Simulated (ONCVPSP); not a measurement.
**An ONCV potential for Al, from input to tests**

Aim: build the potential from the settings below, then test how well it stands in for the atom: other configurations, scattering, ghost states and the plane-wave cutoff that it needs.

The numbers are computed with ONCVPSP 4.0.1 (LDA (Perdew-Wang 92), scalar-relativistic, spin-unpolarised reference atom).

## (1) Starting point

The settings as typed:

```
element                 : aluminium (Al, Z = 13)
type                    : optimised norm-conserving Vanderbilt (ONCV)
frozen core             : [Ne]
valence charge          : 3
reference configuration : 3s2 3p1
partial waves           : 3s: rc 1.60 bohr, ncon 5, nbas 8, qcut 3.1 1/bohr, 2 projectors, debl 1.3 Ha; 3p: rc 2.65 bohr, ncon 3, nbas 7, qcut 3.6 1/bohr, 2 projectors, debl 2.5 Ha; d scattering state at 0.16 Ha: rc 2.25 bohr, ncon 4, nbas 8, qcut 4.6 1/bohr, 2 projectors, debl 1.9 Ha
local potential         : polynomial inside 1.25 bohr (lpopt 5, dvloc0 0 Ha)
core correction         : Teter function fitted to the true core (icmod 2), fcfact 0.2
```

The outer shells as boxes (Hund's rule for the drawing; the calculation is spin-unpolarised):

```
[Ne] core
3s [↑↓]
3p [↑ ][  ][  ]
```

An earlier all-electron run gives the scale for the radii.

All-electron outer shells of the reference configuration (LDA (PZ), scalar-relativistic, ld1.x):

```json
{"shell": "2s", "level (eV)": "-107.50", "outermost node (bohr)": "0.17", "outermost maximum (bohr)": "0.50"}
{"shell": "2p", "level (eV)": "-69.71", "outermost node (bohr)": "–", "outermost maximum (bohr)": "0.43"}
{"shell": "3s", "level (eV)": "-7.84", "outermost node (bohr)": "0.80", "outermost maximum (bohr)": "2.06"}
{"shell": "3p", "level (eV)": "-2.79", "outermost node (bohr)": "0.82", "outermost maximum (bohr)": "2.64"}
```

## (2) Generation

File Al.dat:

```
# ATOM AND REFERENCE CONFIGURATION
# atsym  z   nc   nv     iexc    psfile
  Al 13.00    3    2  -001012      upf
#
#   n    l    f
    1    0    2.00
    2    0    2.00
    2    1    6.00
    3    0    2.00
    3    1    1.00
#
# PSEUDOPOTENTIAL AND OPTIMIZATION
# lmax
    2
#
#   l,   rc,      ep,       ncon, nbas, qcut
    0    1.60    0.00    5    8    3.10
    1    2.65    0.00    3    7    3.60
    2    2.25    0.16    4    8    4.60
#
# LOCAL POTENTIAL
# lloc, lpopt,  rc(5),   dvloc0
    4    5    1.25    0.00
#
# VANDERBILT-KLEINMAN-BYLANDER PROJECTORs
# l, nproj, debl
    0    2    1.30
    1    2    2.50
    2    2    1.90
#
# MODEL CORE CHARGE
# icmod, fcfact, rcfact
    2    0.20    0.85
#
# LOG DERIVATIVE ANALYSIS
# epsh1, epsh2, depsh
   -2.00    5.00    0.02
#
# OUTPUT GRID
# rlmax, drl
    6.00    0.01
#
# TEST CONFIGURATIONS
# ncnf
    4
# nvcnf
#   n    l    f
    2
    3    0    2.00
    3    1    0.00
#
    2
    3    0    1.00
    3    1    0.00
#
    2
    3    0    2.00
    3    1    0.50
#
    2
    3    0    0.00
    3    1    3.00
#
```

Started as:

```sh
$ oncvpsp.x < Al.dat > Al.out
```

Output in Al.out (without the consistency checks and plot data):

```text
ONCVPSP  (Optimized Norm-Conservinng Vanderbilt PSeudopotential)
scalar-relativistic version 4.0.1

#   n    l    f        energy (Ha)
    1    0    2.00    -5.5281940E+01
    2    0    2.00    -3.9508576E+00
    2    1    6.00    -2.5622893E+00
    3    0    2.00    -2.8775247E-01
    3    1    1.00    -1.0230788E-01

Reference configufation results
  iterations    24
  all-electron total energy (Ha)   -2.41766020D+02

Begin loop to  construct optimized pseudo wave functions
and semi-local pseudopoentials for all angular momenta

   Wellstate for l =  0  n =  4
     eigenvalue =   1.0122
     asymptotic potential =   1.5122
     half-point radius =  3.3598

Calculating optimized projector #   1

 for l=   0

    Fraction of norm inside rc  0.159669
    Optimizing pswf for qcut=   3.09 a_B^-1,  ecut=   4.77 Ha
    Residual kinetic energy error=  6.07D-03 Ha

    Energy error per electron        Cutoff
         Ha          eV             Ha
         0.01000     0.27211        3.68
         0.00100     0.02721       48.82
         0.00010     0.00272       63.03
         0.00001     0.00027       71.37

Calculating optimized projector #   2

 for l=   0

    Fraction of norm inside rc  0.169939
    Optimizing pswf for qcut=   3.09 a_B^-1,  ecut=   4.77 Ha
    Residual kinetic energy error=  4.32D-02 Ha

    Energy error per electron        Cutoff
         Ha          eV             Ha
         0.01000     0.27211        6.73
         0.00100     0.02721       21.70
         0.00010     0.00272       81.13
         0.00001     0.00027       93.24

   Wellstate for l =  1  n =  6
     eigenvalue =   2.3977
     asymptotic potential =   2.8977
     half-point radius =  5.1615

Calculating optimized projector #   1

 for l=   1

    Fraction of norm inside rc  0.346316
    Optimizing pswf for qcut=   3.60 a_B^-1,  ecut=   6.50 Ha
    Residual kinetic energy error=  1.64D-06 Ha

    Energy error per electron        Cutoff
         Ha          eV             Ha
         0.01000     0.27211        1.31
         0.00100     0.02721        2.13
         0.00010     0.00272        2.83
         0.00001     0.00027        4.52

Calculating optimized projector #   2

 for l=   1

    Fraction of norm inside rc  0.182357
    Optimizing pswf for qcut=   3.60 a_B^-1,  ecut=   6.50 Ha
    Residual kinetic energy error=  4.22D-04 Ha

    Energy error per electron        Cutoff
         Ha          eV             Ha
         0.01000     0.27211        4.09
         0.00100     0.02721        5.96
         0.00010     0.00272        7.98
         0.00001     0.00027       30.57

   Wellstate for l =  2  n =  3
     eigenvalue =   0.1600
     asymptotic potential =   0.6600
     half-point radius =  6.7918

   Wellstate for l =  2  n =  5
     eigenvalue =   2.0600
     asymptotic potential =   2.5600
     half-point radius =  4.3850

Calculating optimized projector #   1

 for l=   2

    Fraction of norm inside rc  0.117666
    Optimizing pswf for qcut=   4.60 a_B^-1,  ecut=  10.57 Ha
    Residual kinetic energy error=  3.62D-05 Ha

    Energy error per electron        Cutoff
         Ha          eV             Ha
         0.01000     0.27211        3.27
         0.00100     0.02721        6.58
         0.00010     0.00272        9.34
         0.00001     0.00027       23.92

Calculating optimized projector #   2

 for l=   2

    Fraction of norm inside rc  0.194525
    Optimizing pswf for qcut=   4.60 a_B^-1,  ecut=  10.57 Ha
    Residual kinetic energy error=  6.84D-03 Ha

    Energy error per electron        Cutoff
         Ha          eV             Ha
         0.01000     0.27211        9.99
         0.00100     0.02721       19.54
         0.00010     0.00272       53.78
         0.00001     0.00027       61.99

Construct Vanderbilt / Kleinmman-Bylander projectors

B matrix Hermiticity error, ll=   0
   1   2    4.6686E-05

  Orthonormal projector coefficients -1.4419E+01  3.5311E+00

B matrix Hermiticity error, ll=   1
   1   2    3.0902E-05

  Orthonormal projector coefficients  2.5618E+00  2.7478E-01

B matrix Hermiticity error, ll=   2
   1   2   -2.0586E-05

  Orthonormal projector coefficients -2.0688E+00 -1.2384E+00

Model core correction analysis
  based on d2Exc/dn_idn_j

d2excae - all-electron derivatives

   -3.505743D-02   -2.673435D-02
   -2.673433D-02   -2.768781D-02

d2excps - pseudofunction derivatives with no core correction

   -4.062629D-02   -2.930473D-02
   -2.930750D-02   -2.886910D-02

rms 2nd derivative error    3.377710E-03

amplitude prefactor, scale prefactor
    9.6396    1.1705

d2excps - pseudofunction derivatives with core correction

   -3.598514D-02   -2.726411D-02
   -2.726430D-02   -2.794588D-02

rms 2nd derivative error    6.100724E-04

Pseudoatom total energy   -1.969545

Diagnostic tests using Vanderbilt-Kleinman-Bylander pseudopotentials
  1 or more projectors used as specified by nproj input data

   l    rcore       rmatch      e in        delta e   norm test  slope test

   0   1.6004289   1.6490213  -0.2877525   0.0000003   1.0000238   1.0000187
run_diag: lschvkbbe ERROR   2   1   0  60  1.01224752E+00  8.61022771E-01
   0   1.6004289   1.6490213   1.0122475  -0.1512248   0.0245112   0.0314324

   1   2.6611217   2.7419191  -0.1023079   0.0000027   1.0000139   1.0003572
   1   2.6611217   2.7419191   2.3976921   0.0000869   1.0000530   1.0000530

   2   2.2507190   2.3190557   0.1600000   0.0000025   1.0000147   1.0000147
   2   2.2507190   2.3190557   2.0600000   0.0000072   1.0001055   1.0001055

 Testing for bound ghosts
   n   l    E NL Schr. Eq   E Basis Diag.   E Cutoff

       0                       -3.602415    101.32  WARNING - GHOST(-)
   1   0       -0.287752       -0.257640    101.32

   2   1       -0.102305       -0.097350     31.19

 Testing for highly-localized positive-energy ghosts
       l    <radius>/rc     E Basis Diag.   E Cutoff

Test configuration 0

   n   l     f        eae           eps        diff
   1   0  2.0000  -55.28193956
   2   0  2.0000   -3.95085762
   2   1  6.0000   -2.56228932
   3   0  2.0000   -0.28775247   -0.28775219    2.81D-07
   3   1  1.0000   -0.10230788   -0.10230523    2.66D-06

    Total energies and differences
      AE_ref= -2.41766020D+02  AE_tst= -2.41766020D+02  dif=  0.00D+00
      PS_ref= -1.96954478D+00  PS_tst= -1.96954478D+00  dif= -2.22D-16
      PSP excitation error=  2.22D-16

Test configuration 1

   n   l     f        eae           eps        diff
   1   0  2.0000  -55.59509056
   2   0  2.0000   -4.25826699
   2   1  6.0000   -2.87010140
   3   0  2.0000   -0.54817653   -0.54804576    1.31D-04

    Total energies and differences
      AE_ref= -2.41766020D+02  AE_tst= -2.41551372D+02  dif=  2.15D-01
      PS_ref= -1.96954478D+00  PS_tst= -1.75491502D+00  dif=  2.15D-01
      PSP excitation error=  1.81D-05

Test configuration 2

   n   l     f        eae           eps        diff
   1   0  2.0000  -56.06049498
   2   0  2.0000   -4.70961759
   2   1  6.0000   -3.32137754
   3   0  1.0000   -0.87938017   -0.87873949    6.41D-04

    Total energies and differences
      AE_ref= -2.41766020D+02  AE_tst= -2.40839522D+02  dif=  9.26D-01
      PS_ref= -1.96954478D+00  PS_tst= -1.04338119D+00  dif=  9.26D-01
      PSP excitation error=  3.35D-04

Test configuration 3

   n   l     f        eae           eps        diff
   1   0  2.0000  -55.42529014
   2   0  2.0000   -4.09222798
   2   1  6.0000   -2.70381688
   3   0  2.0000   -0.41075087   -0.41070641    4.45D-05
   3   1  0.5000   -0.21235058   -0.21232898    2.16D-05

    Total energies and differences
      AE_ref= -2.41766020D+02  AE_tst= -2.41688028D+02  dif=  7.80D-02
      PS_ref= -1.96954478D+00  PS_tst= -1.89155446D+00  dif=  7.80D-02
      PSP excitation error=  1.84D-06

Test configuration 4

   n   l     f        eae           eps        diff
   1   0  2.0000  -55.40971934
   2   0  2.0000   -4.07613738
   2   1  6.0000   -2.68639485
   3   1  3.0000   -0.14479582   -0.14470350    9.23D-05

    Total energies and differences
      AE_ref= -2.41766020D+02  AE_tst= -2.41379973D+02  dif=  3.86D-01
      PS_ref= -1.96954478D+00  PS_tst= -1.58338840D+00  dif=  3.86D-01
      PSP excitation error= -1.09D-04
```

Run time: 4.6 s. Hardware: 1 thread of Intel Xeon Platinum 8259CL at 2.50GHz, shared host.

All-electron and pseudo partial waves u(r) = r·R(r), from the program's wave files:

```tsv
r (bohr)	3p AE	3p PS	3s AE	3s PS
0.132	-0.1076	0.0043	0.0636	0.0349
0.265	-0.2021	0.0173	-0.1956	0.0630
0.398	-0.2148	0.0384	-0.3003	0.0926
0.530	-0.1714	0.0666	-0.2639	0.1359
0.663	-0.0985	0.1013	-0.1504	0.1895
0.795	-0.0146	0.1408	-0.0082	0.2378
0.928	0.0716	0.1844	0.1372	0.2797
1.060	0.1530	0.2298	0.2691	0.3298
1.193	0.2279	0.2763	0.3832	0.3993
1.325	0.2941	0.3218	0.4758	0.4778
1.458	0.3522	0.3655	0.5486	0.5486
1.590	0.4014	0.4058	0.6023	0.6022
1.723	0.4428	0.4421	0.6396	0.6396
1.855	0.4763	0.4735	0.6624	0.6624
1.988	0.5031	0.4999	0.6732	0.6731
2.120	0.5233	0.5209	0.6738	0.6738
2.252	0.5379	0.5365	0.6662	0.6662
2.385	0.5476	0.5470	0.6521	0.6521
2.518	0.5529	0.5527	0.6328	0.6328
2.650	0.5542	0.5542	0.6100	0.6100
2.782	0.5523	0.5523	0.5844	0.5844
2.915	0.5475	0.5475	0.5568	0.5568
3.048	0.5404	0.5404	0.5280	0.5280
3.180	0.5313	0.5313	0.4990	0.4990
3.312	0.5205	0.5205	0.4699	0.4699
3.445	0.5084	0.5084	0.4410	0.4410
```

Densities times 4π (e/bohr³); a dash where the program caps the true core:

```tsv
r (bohr)	pseudo valence	true core	model core
0.132	0.1413	–	3.34
0.398	0.1176	–	2.829
0.663	0.1868	–	2.019
0.928	0.2211	–	1.201
1.193	0.2777	1.133	0.5817
1.458	0.346	0.2617	0.2214
1.723	0.3415	0.06185	0.06173
1.988	0.2925	0.01498	0.01083
2.252	0.2318	0.003725	0.0007307
2.518	0.1745	0.0009339	1.229e-05
2.782	0.1277	0.0002403	6.905e-05
3.048	0.09146	6.2e-05	1.593e-05
3.312	0.06497	1.638e-05	1.152e-07
```

## (3) Transferability, from the output's test configurations

The tests as a table, with energies relative to 3s2 3p1.

| valence configuration | charge | ΔE all-electron (eV) | error AE − PS (meV) |
| --- | --- | --- | --- |
| 3s2 3p0 | +1 | 5.841 | +0.5 |
| 3s1 3p0 | +2 | 25.211 | +9.1 |
| 3s2 3p0.5 | +0.5 | 2.122 | +0.1 |
| 3s0 3p3 | 0 | 10.505 | -3.0 |

## (4) Does it scatter like the atom?

Taken from the files of the generation run. The phase is arctan(r·R′/R) of the radial function R, unwrapped, with energies in Ha. A pole is an energy at which the radial function vanishes at the test radius. The pseudo phase is shifted by a multiple of π to meet the all-electron one at the reference energy. Levels narrower than the energy grid can be missing from the poles. The last column is the largest difference on the grid between −0.5 and +0.5 Ha.

```tsv
channel	radius (bohr)	reference (Ha)	poles AE	poles PS	window around the reference with phases within 0.05 rad (Ha)	largest difference near zero (rad)
s	1.62	-0.29	3.42	3.43	the whole range	0.000
p	2.69	-0.10	0.65, 3.77	0.64, 3.67	below 4.3	0.001
d	2.28	0.16	1.51	1.51	the whole range	0.000
```

Phases (rad) along the scan:

```tsv
E (Ha)	p AE	p PS	d AE	d PS
-1.98	1.322	1.320	1.299	1.299
-1.62	1.281	1.280	1.266	1.265
-1.26	1.216	1.215	1.217	1.217
-0.90	1.089	1.087	1.143	1.142
-0.54	0.732	0.730	1.009	1.009
-0.18	-0.541	-0.541	0.712	0.712
0.18	-1.302	-1.302	-0.074	-0.074
0.54	-1.528	-1.529	-0.962	-0.962
0.90	-1.664	-1.667	-1.321	-1.321
1.26	-1.825	-1.831	-1.489	-1.489
1.62	-2.258	-2.274	-1.603	-1.603
1.98	-3.842	-3.851	-1.716	-1.716
2.34	-4.398	-4.398	-1.892	-1.892
2.70	-4.550	-4.551	-2.406	-2.410
3.06	-4.625	-4.627	-3.837	-3.848
3.42	-4.674	-4.680	-4.351	-4.356
3.78	-4.714	-4.727	-4.510	-4.514
4.14	-4.751	-4.783	-4.590	-4.593
4.50	-4.794	-4.888	-4.641	-4.645
4.86	-4.855	-5.554	-4.680	-4.684
```

## (5) Plane-wave cutoff and ghosts

From the same output: the cutoffs (Ha) at which the residual kinetic energy of the hardest occupied pseudo-wave falls to 1 and 0.1 mHa per electron are 49 Ha and 63 Ha.

The program's own ghost test: GHOST(-) flagged for s at -98.0 eV; no localised positive-energy state flagged.

Cutoff (Ha) at which the first wave of each channel reaches a given error (Ha per electron):

```tsv
error	s	p	d
1.0e-02	3.7	1.3	3.3
3.2e-03	19.9	1.7	5.0
1.0e-03	48.8	2.1	6.6
3.2e-04	57.3	2.5	8.1
1.0e-04	63.0	2.8	9.3
3.2e-05	67.5	3.4	11.3
1.0e-05	71.4	4.5	23.9
```

## (6) Outcome

| quantity | value |
| --- | --- |
| cutoffs for 1 and 0.1 mHa per electron, occupied waves | 49 Ha and 63 Ha |
| bound ghosts | s at -98.03 eV |
| GHOST(+) flags | none at low energy |
| largest test error (AE − PS) | +9.1 meV, for 3s1 3p0 |
| largest phase difference near zero energy, channels read | 0.001 rad |
| rms error of d²Exc/dn², without and with the model core | 3.38 and 0.61 mHa |

What this shows: It has a bound ghost (s), a state that the atom doesn't have, and that rules the file out. By total energies transferability is good: the largest error is 9.1 meV on 25.2 eV, for 3s1 3p0. Atomic tests can pass in spite of a ghost, since they solve only for the levels asked. The potential is hard: the looser tolerance needs 49 Ha. At the looser tolerance the 3s wave is the slowest; 3p needs 2 Ha. Near zero energy the phases of the channels with partial waves agree within 0.001 rad.
